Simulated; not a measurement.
# Sr2Be: the cost of one run

Computed with an electronic-structure code (DFT PBE, scalar-relativistic, plane waves, PAW, unless a step's input says otherwise).

1 further run of the same task is left out (set aside as unsound or not needed).

### Step 1. The starting structure

The structure is tetragonal, space group I4/mmm (No. 139). Conventional cell: a = 4.210 Å, b = 4.210 Å, c = 14.487 Å, α = 90.00°, β = 90.00°, γ = 90.00°. Sr (site symmetry 4mm) is surrounded by 4 Mg at 3.62 Å and 9 Sr at 4.13 to 4.31 Å. Mg (site symmetry 4/mmm) has 8 Sr at 3.62 Å as nearest neighbours.

As a file:

```
CELL_PARAMETERS angstrom
-2.10495 2.10488 7.24355
2.10495 -2.10488 7.24355
2.10495 2.10488 -7.24355
ATOMIC_POSITIONS crystal
Sr 0.85748 0.85748 0.00000
Sr 0.14252 0.14252 0.00000
Mg 0.50000 0.50000 0.00000
```

It goes back to an entry of the Materials Project, which need not be the stable form.

It is the result of an earlier relaxation at this level (volume 42.79 Å³/atom; gap on the mesh: none (metal)).

### Step 2. The substitution Mg → Be

The start of Sr2Be: fractional positions of relaxed Sr2Mg, cell scaled by 0.940, a guess from tabulated radii.

### Step 3. Probe: one point at the start (Sr2Be)

File input.yaml:

```yaml
crystal:
  lattice:
    - [-1.9789449401, 1.9788769993, 6.8099434546]
    - [1.9789449401, -1.9788769993, 6.8099434546]
    - [1.9789449401, 1.9788769993, -6.8099434546]
  atoms:
    - { symbol: Sr, position: [0.8574812949, 0.8574812949, 0.0] }
    - { symbol: Sr, position: [0.1425187051, 0.1425187051, 0.0] }
    - { symbol: Be, position: [0.5, 0.5, 0.0] }
basis:
  ecutwfc: 420
kpoints:
  mp_grid: { grid: [6, 6, 6] }
hamiltonian:
  xc: pbe
scf:
  occupations: { method: gaussian, width: 0.1 }
output:
  forces: true
  stress: true
  eigenvalues: true
```

Started as:

```bash
> dft run input.yaml --threads 1 --pin off --max-ram 1331MiB --backend cpu --events-out ev --progress --plain --runs-dir out
```

**Question.** How long does this run take on 1 thread of an x86-64 CPU, shared host, and how much memory does it need?

About 1.9 s, with a peak of 0.39 GiB.
